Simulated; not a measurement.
# Sc2Au: one candidate of a structure search, part 3 of 3

Where does this trial cell of Sc2Au go when cell and atoms are let free?

DFT PBE, scalar-relativistic, plane waves, PAW. Earlier steps stand in the parts before.

### Step 5. Second relaxation, mesh chosen anew

File input.yaml:

```yaml
crystal:
  lattice:
    - [3.4273504191, 0.0, 0.0]
    - [-1.7136752096, 2.9681725306, 0.0]
    - [0.0, 0.0, 6.7742353824]
  atoms:
    - { symbol: Sc, position: [0.6666666667, 0.3333333333, 0.6953282506], spin: 0.23 }
    - { symbol: Sc, position: [0.3333333333, 0.6666666667, 0.3046717494], spin: 0.23 }
    - { symbol: Au, position: [0.0, 0.0, 0.0] }
basis:
  ecutwfc: 420
kpoints:
  mp_grid: { grid: [18, 18, 8] }
hamiltonian:
  xc: pbe
scf:
  occupations: { method: gaussian, width: 0.1 }
output:
  forces: true
  stress: true
  eigenvalues: true
  populations: true
  write_density: true
  write_potential: true
  elf: true
  volumetric_format: npy
magnetization:
  spin_polarized: true
relax:
  adjacent_minimum: "off"
  f_tol: 0.01
  max_steps: 80
  cell: { stress_tol: 0.05 }
```

Started as:

```bash
dft run input.yaml --threads 1 --pin off --max-ram 2048MiB --backend cpu --events-out ev --progress --plain --runs-dir out
```

Log:

```text
Warning: RAYON_NUM_THREADS=1 ignored (pool sized by the plan → 1); use --threads N
Engine: dft, aarch64-unknown-linux-gnu
Pseudopotentials: kind: paw
Pseudopotential: Sc, paw, valence charge 11, recommended cutoff 420 eV (normal), Sc.paw
Pseudopotential: Au, paw, valence charge 19, recommended cutoff 420 eV (normal), Au.paw
Functional definition: PBE
  parameter kappa = 0.804
  parameter beta = 0.06672455060314922
  exchange = pbe_x(kappa = kappa, mu = beta*pi^2/3)
  correlation = pbe_c(beta = beta)
Crystal: 3 atoms, lattice volume = 68.914 Å³
Basis set: ecut = 420 eV, 1355 PW (Γ), exchange–correlation on 48×48×96 points (8 copies of the dense FFT grid, shifted against one another)
Bands: 25, of which v1, the nominal top of the filled ones, is band 21 counted from 1 (20 counted from 0)
Symmetry: 12 space group operations
Space group: P-3m1 (ITA 164), of the structure as read, at distance tolerance 4.1e-5 Å
Magnetic group: BNS 164.85 (UNI 1315), of the structure as read, at distance tolerance 4.1e-5 Å
k-points: 266 of 2592
Non-local potential: Sc, projectors of the file, l = 0: 3, l = 1: 2, l = 2: 3, l = 3: 1
Non-local potential: Au, projectors of the file, l = 0: 3, l = 1: 2, l = 2: 2, l = 3: 1
PAW form: soft (Blöchl's): semilocal exchange-correlation on the pseudo side does not see the compensation charge
PAW one-centre angular grid: Sc, 590 points (default); XC on 64 Gauss nodes
PAW one-centre angular grid: Au, 590 points (default); XC on 64 Gauss nodes
Initial density: superposition of atomic densities (chi_scale 0.1, normalization cell, long waves kept (reshape's long-wave potential 0.24 eV rms))
Starting moments: Σ|m| = 0.46 μB on 2 of 3 sites
Initial wavefunctions: pseudopotential atomic-orbital guess
Functional: x = pbe(κ = 0.804, μ = 0.2195149727645171), c = pbe(β = 0.06672455060314922)
SCF iter   1: F=—  HF=-17426.671764 eV  |F-HF|=—  |Δ(HF+E_count)|=         —  Δρ=2.45e-1 (↑2.44e-1 ↓2.45e-1)  dr2=5.56e2  dr2_m=7.99e-3  M=0.180 μB ∫|m|=0.279 μB  β_m=0.30  ethr=3.10e-3  ⟨swp⟩=3.1  Hψ=43843  notcnv=0
Mixer restart at iter 1: flushing history
preconditioner: auto → Kerker (q_TF=auto, 2.502 Å⁻¹)  [metal: Δε(μ)=0.002 eV  Ē_g=4.772 eV  σ=0.100 eV  W_gap=0.01  n_scr=22 (ndim 8)  ℏωp=18.4 eV  f_vac=0.000  D(μ)=2.49/eV (n_scr^D=22)]
spin=Collinear: Kerker preconditioning applied to the charge; magnetization (m = ρ↑ − ρ↓) channel mixes plain (no charge-response kernel on spin).
SCF iter   2: F=—  HF=-17422.019636 eV  |F-HF|=—  |Δ(HF+E_count)|=    4.65e0  Δρ=3.93e-2 (↑3.93e-2 ↓3.46e-2)  dr2=1.16e1  dr2_m=1.27e-2  M=0.207 μB ∫|m|=0.213 μB  β_m=0.29  ethr=3.10e-3  ⟨swp⟩=4.6  Hψ=40530  notcnv=0  defer=72
SCF iter   3: F=—  HF=-17422.278371 eV  |F-HF|=—  |Δ(HF+E_count)|=   2.59e-1  Δρ=2.78e-2 (↑2.78e-2 ↓2.46e-2)  dr2=7.74e0  dr2_m=6.42e-3  M=0.211 μB ∫|m|=0.214 μB  β_m=0.62  ethr=3.10e-3  ⟨swp⟩=3.3  Hψ=30941  notcnv=0  defer=114
SCF iter   4: F=—  HF=-17421.954799 eV  |F-HF|=—  |Δ(HF+E_count)|=   3.24e-1  Δρ=8.98e-3 (↑8.92e-3 ↓8.98e-3)  dr2=5.84e-1  dr2_m=4.80e-5  M=0.193 μB ∫|m|=0.194 μB  β_m=0.76  ethr=3.10e-3  ⟨swp⟩=3.6  Hψ=30744  notcnv=0  defer=117
SCF iter   5: F=—  HF=-17421.909235 eV  |F-HF|=—  |Δ(HF+E_count)|=   4.56e-2  Δρ=3.98e-3 (↑3.98e-3 ↓3.91e-3)  dr2=1.71e-1  dr2_m=2.80e-5  M=0.196 μB ∫|m|=0.199 μB  β_m=0.88  ethr=1.43e-3  ⟨swp⟩=2.3  Hψ=18805  notcnv=0  defer=122
SCF iter   6: F=—  HF=-17421.896837 eV  |F-HF|=—  |Δ(HF+E_count)|=         —  Δρ=2.02e-3 (↑2.02e-3 ↓1.80e-3)  dr2=2.36e-2  dr2_m=1.09e-4  M=0.229 μB ∫|m|=0.233 μB  β_m=0.88  ethr=4.16e-4  ⟨swp⟩=1.9  Hψ=16379  notcnv=0  defer=119
Mixer restart at iter 6: flushing history
SCF iter   7: F=—  HF=-17421.894471 eV  |F-HF|=—  |Δ(HF+E_count)|=   2.37e-3  Δρ=1.33e-3 (↑1.11e-3 ↓1.33e-3)  dr2=3.86e-3  dr2_m=1.02e-4  M=0.259 μB ∫|m|=0.264 μB  β_m=0.79  ethr=5.76e-5  ⟨swp⟩=2.0  Hψ=21543  notcnv=0  defer=119
SCF iter   8: F=—  HF=-17421.894733 eV  |F-HF|=—  |Δ(HF+E_count)|=   2.63e-4  Δρ=6.07e-4 (↑4.82e-4 ↓6.07e-4)  dr2=5.34e-4  dr2_m=1.25e-4  M=0.283 μB ∫|m|=0.287 μB  β_m=0.89  ethr=9.42e-6  ⟨swp⟩=2.0  Hψ=24120  notcnv=0  defer=119
[... 15 lines left out ...]
SCF iter  23: F=-17421.901696 eV  HF=-17421.901696 eV  |F-HF|=2.18e-11  |Δ(HF+E_count)|=  5.13e-10  Δρ=1.56e-7 (↑1.56e-7 ↓1.09e-7)  dr2=4.21e-11  dr2_m=3.42e-12  M=0.820 μB ∫|m|=0.823 μB  β_m=0.98  ethr=1.14e-12  ⟨swp⟩=6.7  Hψ=73664  notcnv=0
iter 24 did not close the SCF: its close was put off until two iterations running show no level that it waits for move by more than its bar (scf_convergence_deferred on its scf_iter line)
SCF iter  24: F=-17421.901696 eV  HF=-17421.901696 eV  |F-HF|=3.64e-12  |Δ(HF+E_count)|=  1.09e-11  Δρ=3.77e-8 (↑3.77e-8 ↓3.40e-8)  dr2=4.79e-12  dr2_m=3.98e-13  M=0.820 μB ∫|m|=0.823 μB  β_m=0.99  ethr=1.00e-12  ⟨swp⟩=4.0  Hψ=55643  notcnv=0
SCF iter  25: F=-17421.901696 eV  HF=-17421.901696 eV  |F-HF|=1.46e-11  |Δ(HF+E_count)|=  3.64e-12  Δρ=1.35e-8 (↑1.17e-8 ↓1.35e-8)  dr2=1.83e-13  dr2_m=6.13e-14  M=0.820 μB ∫|m|=0.823 μB  ethr=1.00e-12  ⟨swp⟩=4.0  Hψ=48100  notcnv=0
at 5 of the mixer's solves, the last at iteration 15, it left a direction of its history that read negative out of its fit and stepped the other way along it
the search or the solves at the SCF's close seem to have found levels that the self-consistency loop had missed (the run counts 1). By its estimate they hold under 1e-12 electrons; where the run keeps them, the occupations were computed again with them
SCF 1 converged in 25 iterations: F = -17421.901696 eV  dr2 = 1.83e-13
relax step   1: F+E_penalty+E_count = -17421.90169612 eV  Δ(F+E_penalty+E_count) = +0.000e0 eV  max|allowed force component| = 8.602e-4 eV/Å  Δτ_max = 0.0000 Å  P = +0.007 GPa  Ω = 68.914 Å³  (25 SCF iters, accepted)
Initial density: handed on by an earlier stage of this run
Starting moments: Σ|m| = 0.46 μB on 2 of 3 sites; this step starts from the density that it was given
Initial wavefunctions: pseudopotential atomic-orbital guess (no wavefunctions were taken with the density)
iter 1 solved again at ethr=7.34e-8 eV; its pass at ethr=3.10e-3 eV (dr2=3.01e-5 eV) is discarded
SCF iter   1: F=—  HF=-17421.901695 eV  |F-HF|=—  |Δ(HF+E_count)|=         —  Δρ=3.28e-7 (↑1.79e-7 ↓3.28e-7)  dr2=5.34e-10  dr2_m=5.58e-12  M=0.820 μB ∫|m|=0.823 μB  β_m=0.65  ethr=7.34e-8  ⟨swp⟩=3.0  Hψ=80274  notcnv=0
eigensolver tolerance schedule: the retry pair's looser diagonalisation over-reported the residual by 56374.18 of it (diagonalisation noise at an unbounded share of the residual, at the tolerance the schedule requests for it); recorded, not acted on — ethr = c·dr2/N_el stays at c = 1.0e-1
preconditioner: auto → Kerker (q_TF=auto, 2.118 Å⁻¹)  [metal: Δε(μ)=0.000 eV  Ē_g=4.643 eV  σ=0.100 eV  W_gap=0.00  n_scr=10 (ndim 8)  ℏωp=18.4 eV  f_vac=0.000  D(μ)=4.34/eV (n_scr^D=36)]
spin=Collinear: Kerker preconditioning applied to the charge; magnetization (m = ρ↑ − ρ↓) channel mixes plain (no charge-response kernel on spin).
SCF iter   2: F=—  HF=-17421.901696 eV  |F-HF|=—  |Δ(HF+E_count)|=   7.33e-7  Δρ=1.96e-7 (↑1.59e-7 ↓1.96e-7)  dr2=2.51e-10  dr2_m=6.30e-13  M=0.820 μB ∫|m|=0.823 μB  β_m=0.35  ethr=1.30e-12  ⟨swp⟩=3.1  Hψ=32237  notcnv=0
SCF iter   3: F=—  HF=-17421.901696 eV  |F-HF|=—  |Δ(HF+E_count)|=  2.55e-11  Δρ=1.10e-7 (↑8.27e-8 ↓1.10e-7)  dr2=7.80e-11  dr2_m=2.83e-13  M=0.820 μB ∫|m|=0.823 μB  β_m=0.42  ethr=1.00e-12  ⟨swp⟩=1.0  Hψ=13300  notcnv=0
SCF iter   4: F=—  HF=-17421.901696 eV  |F-HF|=—  |Δ(HF+E_count)|=  3.64e-12  Δρ=6.94e-8 (↑5.06e-8 ↓6.94e-8)  dr2=3.37e-11  dr2_m=1.27e-13  M=0.820 μB ∫|m|=0.823 μB  β_m=0.62  ethr=1.00e-12  ⟨swp⟩=1.0  Hψ=13300  notcnv=0
SCF iter   5: F=-17421.901696 eV  HF=-17421.901696 eV  |F-HF|=1.09e-11  |Δ(HF+E_count)|=  3.64e-12  Δρ=2.64e-8 (↑1.58e-8 ↓2.64e-8)  dr2=3.53e-12  dr2_m=4.11e-14  M=0.820 μB ∫|m|=0.823 μB  ethr=1.00e-12  ⟨swp⟩=4.5  Hψ=43138  notcnv=0
SCF 2 converged in 5 iterations: F = -17421.901696 eV  dr2 = 3.53e-12
relax step   2: F+E_penalty+E_count = -17421.90169612 eV  Δ(F+E_penalty+E_count) = +1.455e-11 eV  max|allowed force component| = 8.624e-4 eV/Å  Δτ_max = 0.0000 Å  P = +0.007 GPa  Ω = 68.914 Å³  stress off target by 1.66e-2 GPa  SCF on the basis re-selected at this cell (its energy is not comparable with the rows above)  (5 SCF iters)
basis re-selected at this cell: Δ(F+E_penalty+E_count) = +1.455e-11 eV, ΔP = +0.000 GPa vs the last step (what re-selecting the basis moved, of the pressure what is left beyond the Pulay correction that the steps carried, after the strain that the cell walked since its last selection, with what the two solves' SCF thresholds leave and, on support functions, any second-order correction that the steps lacked; it is no measure of the basis error at this ecutwfc). This SCF's stress stands 1.66e-2 GPa from its target on what of the cell is left free (relax.cell.stress_tol is 5.00e-2 GPa) and its largest allowed force component is 8.62e-4 eV/Å (relax.f_tol is 1.00e-2 eV/Å): within both
SCF converged after 5 iterations
Magnetization: 0.8198 μB (20.9099 up, 20.0901 down)
Absolute magnetization: 0.8233 μB (∫|ρ↑−ρ↓|, with the PAW one-centre terms)
Spin contamination: 0.0304 ħ² per cell (⟨S²⟩ above its minimum at these occupations)
Per-site moments (μB) at R_I (Å): [(0.2033301487271634, 1.1794423930849671), (0.2033301487271635, 1.1794423930849671), (0.02122702737314827, 1.1794423930849671)]
Free energy (F): -17421.901696 eV
Harris-Foulkes:  -17421.901696 eV  (|F-HF|=1.09e-11)
Internal energy: -17421.880019 eV  (E = F + TS)
E sigma→0 (E₀):  -17421.890858 eV
Entropy (-TS):   -0.021677 eV (-7.226 meV/atom)
Fermi energy:    11.700141 eV
--- Per-component energies (eV) ---
  E_band       = -674.361785
  E_kinetic    = 1125.352433
  E_local      = -4474.369043  (includes V_loc(G=0)·N_el)
  E_nonlocal   = 235.867522
  E_hartree    = 1782.430834
  E_xc         = -437.244286
  E_vxc        = -534.199185  (∫ρ·V_xc dr)
  E_paw        = -11615.975716  (= ΣΔE_a)
  E_vpaw       = -591.876535  (= ΣTr[D̂ρ^β])
  E_aug_tail   = 0.001433  (compensation charges beyond the density's cutoff)
  E_ewald      = -4037.943197
  E_smearing   = -0.021677  (= −TS)
  E_closure    = 0.000000  (closes the sum)
  Σ components = -17421.901696   (vs F -17421.901696, Δ=0.00e0)
--- Forces (eV/Å), atoms counted from 1 ---
  atom   1  Sc    -0.00000000    -0.00000000     0.00086241
  atom   2  Sc     0.00000000     0.00000000    -0.00086241
  atom   3  Au     0.00000000    -0.00000000     0.00000000
  max |Σ_I F_I| component: 1.16e-18 eV/Å
--- Stress (GPa, compression-positive) ---
        0.016596       0.000000      -0.000000
        0.000000       0.016596      -0.000000
       -0.000000      -0.000000      -0.010748
  P = ⅓ Tr σ = 0.0075 GPa (0.075 kbar)
--- Band table (eV; the first three rows and the last of 532) ---
  k-point 0 ↑: bands = ["-94.1975", "-45.7021", "-45.5595", "-45.5595", "-38.1448", "-38.1183", "-16.8523", "-16.6751", "-16.6599", "-16.6599", "-16.6318", "-16.6318", "4.6652", "6.3932", "7.1016", "7.1016", "7.4257", "7.4257", "8.9062", "9.5456", "12.8965", "12.8965", "13.0446", "13.2885", "13.4133"]
  k-point 1 ↑: bands = ["-94.1975", "-45.7021", "-45.5595", "-45.5595", "-38.1446", "-38.1185", "-16.8506", "-16.6769", "-16.6597", "-16.6597", "-16.6320", "-16.6320", "4.7002", "6.4035", "7.1027", "7.1027", "7.4262", "7.4262", "8.4573", "10.0072", "12.9010", "12.9010", "12.9612", "13.3630", "13.3630"]
  k-point 2 ↑: bands = ["-94.1975", "-45.7021", "-45.5595", "-45.5595", "-38.1440", "-38.1190", "-16.8462", "-16.6814", "-16.6591", "-16.6591", "-16.6326", "-16.6326", "4.7913", "6.4395", "7.1053", "7.1053", "7.4273", "7.4273", "7.8626", "10.6342", "12.7710", "12.9032", "12.9032", "13.2725", "13.2725"]
  k-point 265 ↓: bands = ["-94.1859", "-45.6887", "-45.5584", "-45.5584", "-37.9378", "-37.9378", "-16.6333", "-16.6333", "-16.6183", "-16.5698", "-16.5365", "-16.5365", "6.8188", "6.8188", "6.9736", "7.2217", "7.2217", "9.9501", "11.1354", "11.6668", "11.6668", "12.0213", "12.3055", "12.3055", "14.0212"]
--- Relaxed structure (1 steps of the walk, 1 accepted, 1 SCFs on fresh bases) ---
  F+E_penalty+E_count = -17421.90169612 eV   max|allowed force component| = 8.624e-4 eV/Å   (the final SCF, on the basis selected at the relaxed cell)
  cell:  # Å, volume = 68.9141 Å³
    - [3.427350419093163, 2.8867561953495406e-11, 0.0]
    - [-1.7136752095715813, 2.9681725305914877, 0.0]
    - [0.0, 0.0, 6.7742353824]
  atoms:
    - { symbol: Sc, position: [0.6666666666666665, 0.3333333333333333, 0.6953282506] }
    - { symbol: Sc, position: [0.3333333333333333, 0.6666666666666666, 0.3046717494] }
    - { symbol: Au, position: [0.0, 0.0, 0.0] }
--- Löwdin populations: 3 sites ---
  site symbol       q [e]    m [muB]
     0     Sc     10.8045     0.3484
     1     Sc     10.8045     0.3484
     2     Au     18.8964     0.0292
  spilling = 0.012064 (of n_electrons = 41.000000)
```

It took 3.1 min on 1 thread of Arm Neoverse V1, shared host; peak memory 0.87 GiB.

Step by step:

```csv
step,energy from step 1 (eV/cell),largest force component (eV/Å),pressure (GPa),volume (Å³)
1,0.0000,0.0009,0.01,68.91
2,0.0000,0.0009,0.01,68.91
```

Step 1 is the start. Step 2 repeats the geometry before it on a plane-wave basis chosen anew for that cell, so its energy need not be comparable with the rows above.

|  | before | after | change |
| --- | --- | --- | --- |
| a (Å) | 3.427 | 3.427 | 0.0 % |
| b (Å) | 3.427 | 3.427 | 0.0 % |
| c (Å) | 6.774 | 6.774 | 0.0 % |
| volume (Å³/atom) | 22.97 | 22.97 | 0.0 % |
| shortest distance (Å) | 2.859 | 2.859 | 0.0 % |
| space group (0.01 Å) | P-3m1 | P-3m1 | same |

The run keeps the 12 symmetry operations of the start, so it could not have lowered the symmetry.

By site:

```csv
atom,moment in the atom's sphere (μB),Löwdin electrons
Sc1,0.20,10.80
Sc2,0.20,10.80
Au3,0.02,18.90
```

The Löwdin counts miss 0.49 of the 41 electrons, which the atomic orbitals do not span, so they are no charges.

Density in a lattice plane of the grid's cell (edges 3.43 and 6.77 Å, at 0.000 of the third edge), which holds Au.

Values in e/Å³, 12 rows by 6 columns:
```
 6.20  2.34  0.30  0.12  0.30  2.34
 0.56  0.36  0.17  0.11  0.17  0.36
 0.17  0.15  0.16  0.23  0.16  0.15
 0.11  0.11  0.17  0.32  0.17  0.11
 0.10  0.10  0.12  0.15  0.12  0.10
 0.09  0.10  0.10  0.11  0.10  0.10
 0.10  0.10  0.12  0.15  0.12  0.10
 0.11  0.11  0.17  0.32  0.17  0.11
 0.17  0.15  0.16  0.23  0.16  0.15
 0.56  0.36  0.17  0.11  0.17  0.36
 6.20  2.34  0.30  0.12  0.30  2.34
15.13  6.07  0.46  0.13  0.46  6.07
```
Columns run along the first of these edges and rows up along the second, over one cell in 6 and 12 even steps from the bottom left corner. Atoms in the plane (fractional): Au at (0.00, 0.00).

ELF in the same plane.

Ten even steps from ' ' (0.05) to '@' (0.81):
```
%%##**==--::..::--==**##
**++====--::..::--====++
==----==--..  ..--==----
======--..      ..--====
**++==..          ..==++
**++--    ..::..    --++
**++::    ......    ::++
##**==::          ::==**
%%##**==::::..::::==**##
%%%%##**==------==**##%%
%%##**==::::..::::==**##
##**==::          ::==**
**++::    ......    ::++
**++--    ..::..    --++
**++==..          ..==++
======--..      ..--====
==----==--..  ..--==----
**++====--::..::--====++
%%##**==--::..::--==**##
@@%%**++--::..::--++**%%
```
Columns run along the first of these edges and rows up along the second, over one cell in 12 and 20 even steps from the bottom left corner. Atoms in the plane (fractional): Au at (0.00, 0.00).

Both are smooth fields of the valence electrons: close to the nuclei they are not physical.

Spin density (up less down) in a lattice plane of the grid's cell (edges 3.43 and 6.77 Å, at 0.000 of the third edge), which holds Au.

Ten even steps from '0' (0.00 e/Å³) to '9' (0.03 e/Å³):
```
321100000112
211000000011
000001110000
000111111100
001234443210
001357875310
001358985310
001246864210
000235653200
000235653200
000235653200
001246864210
001358985310
001357875310
001234443210
000111111100
000001110000
211000000011
321100000112
533100000133
```
Columns run along the first of these edges and rows up along the second, over one cell in 12 and 20 even steps from the bottom left corner. Atoms in the plane (fractional): Au at (0.00, 0.00).

Maxima of ELF outside the ion cores: 0.78 between the atoms, 2.0 Å from Sc.

### Step 6. Outcome

What follows sums up all 3 parts. Changes of volume or cell count from the first structure of part 1.

```
                              quantity                                                                       value
symmetry at the end (tolerance 0.05 Å)                                                 space group P-3m1 (No. 164)
                     conventional cell  a = 3.427 Å, b = 3.427 Å, c = 6.774 Å, α = 90.00°, β = 90.00°, γ = 120.00°
                                volume                                                               22.97 Å³/atom
              energy over the elements                                                               -0.31 eV/atom
                       gap on the mesh                                                                none (metal)
                          total moment                                                                0.82 μB/cell
```

The space group P-3m1 (No. 164) is kept, and the volume per atom grows by 3.0 % from the first guess. A negative formation energy is needed for stability but isn't enough; other structures and compounds were not set against it here. No finished test with a distortion of lower symmetry is shown, so the end may be a saddle point. The runs treat Au without spin-orbit coupling. Other magnetic orders were not searched.
